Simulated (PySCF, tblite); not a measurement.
# C4H12BNSi: geometry, infrared bands and NMR shifts

Aim: predict the infrared bands and NMR shifts of C4H12BNSi (`C#[N+][B@@H-](C)[SiH](C)C`).

Programs: tblite 0.8.0 and PySCF 2.14.0, with density-fitted response routines of our own. Each step states its level of theory. These are calculated values for one molecule in the gas phase, unless marked as measured. Atoms are numbered from 0 throughout.

### Step 1. The starting structure

19 atoms, charge 0, multiplicity 1; geometry from: force field or distance geometry start.

Bonds of the start (Å): C0–N1 1.17, N1–B2 1.49, B2–C3 1.57, B2–Si4 1.93, Si4–C5 1.89, Si4–C6 1.83, C0–H7 1.07, B2–H8 1.21, C3–H9 1.11, C3–H10 1.13, C3–H11 1.10, Si4–H12 1.48, C5–H13 1.12, C5–H14 1.11, C5–H15 1.11, C6–H16 1.09, C6–H17 1.12, C6–H18 1.14.

### Step 2. Relaxing the molecule with GFN2-xTB

The job: settings as JSON, then the geometry in Å.

```
{"job": {"kind": "relax", "xc": "GFN2-xTB", "basis": "xTB"}, "charge": 0, "multiplicity": 1}
C      1.441700     2.458000    -0.635700
N      1.251400     1.310200    -0.544100
B      1.039600    -0.160500    -0.386900
C      2.200000    -0.849300     0.413300
Si    -0.736600    -0.585400     0.241000
C     -1.851500    -0.736500    -1.273500
C     -1.488500     0.601400     1.410600
H      1.586100     3.514500    -0.727100
H      1.117200    -0.609400    -1.508700
H      3.109400    -0.800100    -0.222400
H      1.903300    -1.928600     0.528500
H      2.352200    -0.401500     1.403000
H     -0.704200    -1.926400     0.878000
H     -1.682300    -1.756600    -1.698100
H     -1.503500     0.051300    -1.979900
H     -2.912300    -0.630200    -0.976500
H     -0.849000     1.400800     1.793300
H     -2.417300     1.061100     0.983000
H     -1.865600    -0.003600     2.294700
```

Launch:

```sh
OMP_NUM_THREADS=1 python probes_run.py task.json out
```

The driver reads the jobs from task.json and runs them one after another.

**Question.** This job is followed by: GFN2-xTB harmonic vibrations, gas phase; GIAO PBE0/pcSseg-1 NMR shielding, non-relativistic, gas phase. Predict these results of the whole session: strongest single infrared mode (GFN2-xTB); zero-point energy (GFN2-xTB); ¹³C shifts against TMS (PBE0/pcSseg-1); ¹H shifts against TMS (PBE0/pcSseg-1, means over atoms taken as alike); ¹⁵N shifts against NH3 (PBE0/pcSseg-1); ¹¹B shifts against BF3·OEt2 (PBE0/pcSseg-1); ²⁹Si shifts against TMS (PBE0/pcSseg-1); surface potential, least and greatest.

The runs gave:

| quantity | value |
| --- | --- |
| strongest single infrared mode (GFN2-xTB) | 2190 cm⁻¹, 527 km/mol |
| zero-point energy (GFN2-xTB) | 94.1 kcal/mol |
| ¹³C shifts against TMS (PBE0/pcSseg-1) | 110.8, 4.6, -4.6, -8.1 ppm |
| ¹H shifts against TMS (PBE0/pcSseg-1, means over atoms taken as alike) | 4.46, 4.30, 2.01, 0.20, -0.02, -0.08 ppm |
| ¹⁵N shifts against NH3 (PBE0/pcSseg-1) | 246.9 ppm |
| ¹¹B shifts against BF3·OEt2 (PBE0/pcSseg-1) | -41.7 ppm |
| ²⁹Si shifts against TMS (PBE0/pcSseg-1) | -20.5 ppm |
| surface potential, least and greatest | -0.79 V and 2.84 V |

What this shows: Relaxing lowered the energy by 0.741 eV in 199 steps; the close pair that moved most is Si4–C6, from 1.828 to 1.915 Å. All 51 modes are real, so the xTB geometry is a minimum. The strongest single mode, at 2190 cm⁻¹, moves mainly N1 and C0. GFN2-xTB is a fitted tight-binding method: band positions and strengths are rough. Its intensities can rank the bands wrongly. At PBE0/pcSseg-1: The largest span, 513 ppm, is at N1, where the paramagnetic term is -306 ppm. At PBE0/pcSseg-1, counted by nearest atom on the grid, the HOMO lies on B2 28 %; Si4 22 %, the LUMO on C0 40 %; N1 32 %.

Wall-clock times with 19 atoms in the input: PBE0/pcSseg-1 NMR shielding in PySCF, 70 s, on one thread of Arm Neoverse N1. Each time covers all that its run computed. The hosts were shared, so the times are rough.
